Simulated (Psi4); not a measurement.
# CH5GaO (SMILES C[O][GaH2]): SCAN/def2-SVP

What is the vertical ionisation energy of CH5GaO at SCAN/def2-SVP? The job is set up through a Python script.

The results are computed with Psi4 1.11.

4 further runs of the same task are left out: 4 set aside as unsound or not needed. Runs told in other sessions of the task aren't counted.

### 1 Starting point

CH5GaO: 8 atoms, total charge 0, spin state singlet. SMILES: `C[O][GaH2]`. The coordinates come from a PBE0-D4/def2-TZVP relaxation.

Bond lengths: C1–O2 1.402 Å, O2–Ga3 1.782 Å, C1–H4 1.096 Å, C1–H5 1.099 Å, C1–H6 1.096 Å, Ga3–H7 1.565 Å, Ga3–H8 1.555 Å. Angles: C1–O2–Ga3 123.8°, O2–C1–H4 110.0°, O2–C1–H5 113.2°, O2–C1–H6 110.0°, O2–Ga3–H7 115.8°, O2–Ga3–H8 113.9°, H4–C1–H5 107.8°, H4–C1–H6 107.8°, H5–C1–H6 107.8°, H7–Ga3–H8 130.3°.

### 2 A single-point energy at SCAN/def2-SVP

job.py reads:

```python
import psi4

psi4.set_memory('1600 MB')
psi4.set_num_threads(1)
psi4.set_output_file('ch5gao.out', False)

molecule = psi4.geometry("""
0 1
C     -1.16558307     1.83794763    -0.79916518
O     -1.33282384    -0.51684010     0.40345653
Ga     1.32885541    -2.46042341     1.09471834
H     -2.26804929     1.81791653    -2.55226410
H      0.78272456     2.37387396    -1.27858870
H     -1.94755174     3.31495757     0.42386557
H      3.95689753    -1.38479130     0.27004186
H      0.64571942    -4.98264087     2.43793567
units au
symmetry c1
""")

options = {'puream': True, 'scf_type': 'pk', 'dft_radial_points': 250, 'dft_spherical_points': 1202}
psi4.set_options(options)

E = psi4.energy('scan/def2-SVP')
print(f'total energy {E:.8f} hartree = {E * 27.211386:.5f} eV')
```

The run is started by

```
python job.py
```

ch5gao.out:

```text
[...]
  Running in c1 symmetry.
[...]
  Nuclear repulsion =  184.254938847410500
[...]
  Multiplicity = 1
[...]
  Nalpha       = 25
  Nbeta        = 25
[...]
    Number of basis functions: 85
[...]
   @RKS iter   1: -2039.11022993746792   -1.60323e+00   3.00815e-02 ADIIS/DIIS
[...]
   @RKS iter  10: -2040.96891906689893   -1.47755e-07   9.77798e-07 DIIS
[...]
    Orbital Energies [Eh]
    ---------------------
    Doubly Occupied:
       1A   -371.958650     2A    -45.756757     3A    -40.486384
       4A    -40.482470     5A    -40.482258     6A    -18.944650
       7A    -10.088235     8A     -5.455303     9A     -3.722679
      10A     -3.712220    11A     -3.710544    12A     -0.941219
      13A     -0.759606    14A     -0.755714    15A     -0.754030
      16A     -0.752905    17A     -0.749748    18A     -0.617174
      19A     -0.455158    20A     -0.403004    21A     -0.398463
      22A     -0.363791    23A     -0.289312    24A     -0.249325
      25A     -0.243366
[...]
  @RKS Final Energy: -2040.96891906689893
   => Energetics <=
    Nuclear Repulsion Energy =            184.2549388474105001
    One-Electron Energy =               -3208.6143060935182802
    Two-Electron Energy =                1074.4475882776828257
    DFT Exchange-Correlation Energy =     -91.0571400984737664
    Empirical Dispersion Energy =           0.0000000000000000
    VV10 Nonlocal Energy =                  0.0000000000000000
    Total Energy =                      -2040.9689190668989340
[...]
 Multipole Moments:
 ------------------------------------------------------------------------------------
     Multipole            Electronic (a.u.)      Nuclear  (a.u.)        Total (a.u.)
 ------------------------------------------------------------------------------------
 L = 1.  Multiply by 2.5417464519 to convert [e a0] to [Debye]
 Dipole X            :          3.8381071           -3.4724079            0.3656992
 Dipole Y            :         -7.3992960            7.5976662            0.1983702
 Dipole Z            :          3.3091729           -3.4483382           -0.1391653
 Magnitude           :                                                    0.4386954
[...]
```

On the terminal:

```text
total energy -2040.96891907 hartree = -55537.59307 eV
```

Wall time 98 s (1 thread of Intel Xeon 6975P-C (Granite Rapids), shared host); peak memory 1.3 GiB.

### 3 The doublet cation, same level

job.py reads:

```python
import psi4

psi4.set_memory('1600 MB')
psi4.set_num_threads(1)
psi4.set_output_file('psi4.out', False)

molecule = psi4.geometry("""
1 2
C     -1.16558307     1.83794763    -0.79916518
O     -1.33282384    -0.51684010     0.40345653
Ga     1.32885541    -2.46042341     1.09471834
H     -2.26804929     1.81791653    -2.55226410
H      0.78272456     2.37387396    -1.27858870
H     -1.94755174     3.31495757     0.42386557
H      3.95689753    -1.38479130     0.27004186
H      0.64571942    -4.98264087     2.43793567
units bohr
symmetry c1
""")

options = {'basis': 'def2-SVP', 'reference': 'uks', 'puream': True, 'scf_type': 'pk', 'dft_radial_points': 250, 'dft_spherical_points': 1202, 'maxiter': 100}
psi4.set_options(options)

e_tot = psi4.energy("scan")
print('E =', round(e_tot, 9))
for k, v in sorted(psi4.core.scalar_variables().items()):
    print(f'{k:45s} {v:18.10f}')
```

The run is started by

```
python job.py
```

psi4.out:

```text
[...]
  Running in c1 symmetry.
[...]
  Nuclear repulsion =  184.254938847410500
[...]
  Multiplicity = 2
[...]
  Nalpha       = 25
  Nbeta        = 24
[...]
    Number of basis functions: 85
[...]
   @UKS iter   1: -2038.85101234925833   -1.34402e+00   2.98022e-02 DIIS/ADIIS
[...]
   @UKS iter  37: -2040.60244501335069   -1.64175e-08   6.47000e-07 DIIS
[...]
   @S^2 Observed:                7.579486206E-01
[...]
    Orbital Energies [Eh]
    ---------------------
    Alpha Occupied:
       1A   -372.204727     2A    -46.002745     3A    -40.732223
       4A    -40.728927     5A    -40.727909     6A    -19.290721
       7A    -10.339981     8A     -5.701313     9A     -3.968280
      10A     -3.960263    11A     -3.954710    12A     -1.266751
      13A     -1.007099    14A     -1.003310    15A     -0.999580
      16A     -0.998197    17A     -0.996703    18A     -0.882674
      19A     -0.728532    20A     -0.697354    21A     -0.668586
      22A     -0.602185    23A     -0.564493    24A     -0.534161
      25A     -0.507887
    Alpha Virtual:
[...]
  @UKS Final Energy: -2040.60244501335069
   => Energetics <=
    Nuclear Repulsion Energy =            184.2549388474105001
    One-Electron Energy =               -3195.7733299549126968
    Two-Electron Energy =                1061.6461320148493996
    DFT Exchange-Correlation Energy =     -90.7301859206977781
    Empirical Dispersion Energy =           0.0000000000000000
    VV10 Nonlocal Energy =                  0.0000000000000000
    Total Energy =                      -2040.6024450133506889
  UHF NO Occupations:
  HONO-2 :   23  A 1.9995156
  HONO-1 :   24  A 1.9972829
[...]
 Multipole Moments:
 ------------------------------------------------------------------------------------
     Multipole            Electronic (a.u.)      Nuclear  (a.u.)        Total (a.u.)
 ------------------------------------------------------------------------------------
 L = 1.  Multiply by 2.5417464519 to convert [e a0] to [Debye]
 Dipole X            :          3.2944295           -3.4724079           -0.1779784
 Dipole Y            :         -6.3539630            7.5976662            1.2437032
 Dipole Z            :          2.9457613           -3.4483382           -0.5025770
 Magnitude           :                                                    1.3531658
[...]
```

On the terminal:

```text
E = -2040.602445013
CURRENT ENERGY                                  -2040.6024450134
CURRENT REFERENCE ENERGY                        -2040.6024450134
DD SOLVATION ENERGY                                 0.0000000000
DFT FUNCTIONAL TOTAL ENERGY                     -2040.6024450134
DFT TOTAL ENERGY                                -2040.6024450134
DFT VV10 ENERGY                                     0.0000000000
DFT XC ENERGY                                     -90.7301859207
GRID ELECTRONS ALPHA                               24.9999999860
GRID ELECTRONS BETA                                23.9999999913
GRID ELECTRONS TOTAL                               48.9999999773
NUCLEAR REPULSION ENERGY                          184.2549388474
ONE-ELECTRON ENERGY                             -3195.7733299549
PCM POLARIZATION ENERGY                             0.0000000000
PE ENERGY                                           0.0000000000
SCF ITERATION ENERGY                            -2040.6024450134
SCF ITERATIONS                                     37.0000000000
SCF TOTAL ENERGY                                -2040.6024450134
TWO-ELECTRON ENERGY                              1061.6461320148
XC GRID RADIAL POINTS                             250.0000000000
XC GRID SPHERICAL POINTS                         1202.0000000000
XC GRID TOTAL POINTS                          2265449.0000000000
```

Wall time 8 min (1 thread of Intel Xeon 6975P-C (Granite Rapids), shared host); peak memory 1.3 GiB.

### 4 What came out

Level: SCAN/def2-SVP.

```
                                          quantity           value
                      singlet CH5GaO: total energy  -2040.96892 Eh
                     singlet CH5GaO: dipole moment          1.12 D
                       singlet CH5GaO: HOMO energy        -6.62 eV
                       singlet CH5GaO: LUMO energy        -1.66 eV
                     singlet CH5GaO: HOMO–LUMO gap         4.97 eV
                      doublet cation: total energy  -2040.60245 Eh
doublet cation: HOMO energy (highest over α and β)       -13.48 eV
 doublet cation: LUMO energy (lowest over α and β)       -13.11 eV
                              doublet cation: ⟨S²⟩           0.758
vertical ionisation energy (to the doublet cation)        9.972 eV
```

What this shows: Removing an electron at fixed nuclei costs 9.97 eV (962 kJ/mol). The negative HOMO energy of the first species, 6.62 eV, lies 3.35 eV below that difference.
